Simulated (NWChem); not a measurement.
## Atomisation of ethylene glycol (C₂H₆O₂)

```xyz
10

O      1.3452    -0.5250     0.0073
C      0.6245     0.6800    -0.2421
C     -0.8255     0.2646    -0.4537
O     -1.3127    -0.4405     0.6664
H      2.1972    -0.2927     0.4147
H      0.6788     1.3736     0.6307
H      1.0094     1.2236    -1.1400
H     -1.4578     1.1657    -0.6026
H     -0.8872    -0.3412    -1.3943
H     -0.5944    -1.0725     0.8761
```
Charge 0, spin multiplicity 1.

All runs are NWChem calculations. All single points use one geometry, from PBE/def2-SVP, a minimum by its harmonic frequencies. It is one conformer; others weren't searched.

Basis set: def2-TZVP. The atomisation energy is electronic alone: no zero-point, thermal, spin-orbit or counterpoise terms. No value is extrapolated to the basis-set limit. Free atoms are single determinants with multiplicities O 3, C 3, H 2. Correlated methods freeze the same cores in atoms and molecule, 4 orbitals in all.

```csv
method,atomisation energy (kcal/mol),relative cost
MP2,887.7,under 3
PBE0,902.4,1
CAM-B3LYP,906.1,10
B3LYP,897.8,under 3
M06-2X,906.5,under 3
PBE,923.9,under 3
LDA (SVWN5),1052.0,under 3
HF,636.0,under 3
BP86,933.3,under 3
```

The values span 416.0 kcal/mol, from HF (lowest) to LDA (SVWN5) (highest). Costs are rough ratios of processor time within this set of runs, SCF included, with PBE0 as 1. Costs are the molecule's.

B3LYP has NWChem's definition, with VWN1-RPA local correlation. GW and range-separated runs recompute their integrals, the others keep them in memory, which bears on the times. No SCF solution was tested for a lower state. Open-shell Hartree-Fock references start from PBE0 orbitals; any time given for them includes that run.
